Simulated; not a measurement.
# Al3SbN2: a single-point run

Wanted: a converged single-point run for Al3SbN2, and a check of what comes out. The structure is shown as the input types it. The cell is built on a prototype (ordering on zincblende) and needn't be the phase found in nature.

Program: an electronic-structure code. Level of theory: density functional or hybrid calculation with the settings of its input, plane waves (as first typed). These are calculated values, not measurements.

**1. Starting point**

It takes space group P3m1 (No. 156, trigonal). Conventional cell: a = 3.091 Å, b = 3.091 Å, c = 11.485 Å, α = 90.00°, β = 90.00°, γ = 120.00°. N (site symmetry 3m) is surrounded by 4 Al at 1.88 to 1.92 Å. N (site symmetry 3m) is surrounded by 4 Al at 1.89 to 1.91 Å. Sb (site symmetry 3m) has 1 Al at 2.74 Å and 6 Sb at 3.09 Å as nearest neighbours. Al (site symmetry 3m) is surrounded by 4 N at 1.88 to 1.91 Å. Al (site symmetry 3m) is surrounded by 3 N at 1.89 Å. Al (site symmetry 3m) has 1 N at 1.92 Å as nearest neighbours.

As a file:

```xyz
6
Lattice="3.0910 0.0000 0.0000 -1.5455 2.6769 0.0000 0.0000 0.0000 11.4848" Properties=species:S:1:pos:R:3 pbc="T T T"
N     0.0000    0.0000    0.6980
N     0.0000    1.7846    3.1990
Sb    1.5455    0.8923    6.5651
Al    0.0000    1.7846    1.2926
Al    1.5455    0.8923    3.8226
Al    0.0000    0.0000   10.2636
```

**2. The run**

input.yaml

```yaml
crystal:
  lattice:
    - [3.091032049, 0.0, 0.0]
    - [-1.5455160245, 2.6769122783, 0.0]
    - [0.0, 0.0, 11.4848391573]
  atoms:
    - { symbol: "N", position: [0.0, 0.0, 0.0607721639] }
    - { symbol: "N", position: [0.3333333333, 0.6666666667, 0.2785413877] }
    - { symbol: Sb, position: [0.6666666667, 0.3333333333, 0.5716357994] }
    - { symbol: Al, position: [0.3333333333, 0.6666666667, 0.1125479326] }
    - { symbol: Al, position: [0.6666666667, 0.3333333333, 0.3328370115] }
    - { symbol: Al, position: [0.0, 0.0, 0.893665705] }
kpoints:
  mp_grid: { grid: [6, 6, 2] }
hamiltonian:
  xc: pbe
scf:
  occupations: { method: fermi_dirac, width: 0.02 }
  n_extra_bands: 5
  mixing: { beta: 0.005 }
  max_iter: 78
output:
  forces: true
  stress: true
  eigenvalues: true
```

Started as:

```console
> dft run input.yaml --threads 4 --pin off --max-ram 4608MiB --backend cpu --events-out ev --progress --plain --runs-dir out
```

**Question.** How will this run end, and is anything wrong with its input?

The program finished normally. That alone doesn't make the input a sound one.

The suspect setting: scf.mixing.beta is 0.005. The risk: mixing too weak. Here it converged all the same; such a setting changes the road, not the converged state.

Run again and compare: delete scf.mixing.beta (the default then holds).

Of two timed runs behind this (inputs of 6 atoms), the shorter took 1.9 s of wall time and the longer 2.5 s, on 4 threads of Arm Neoverse N1. For example: PBE single point, 2.5 s. The hosts were shared, and the program was a development build.
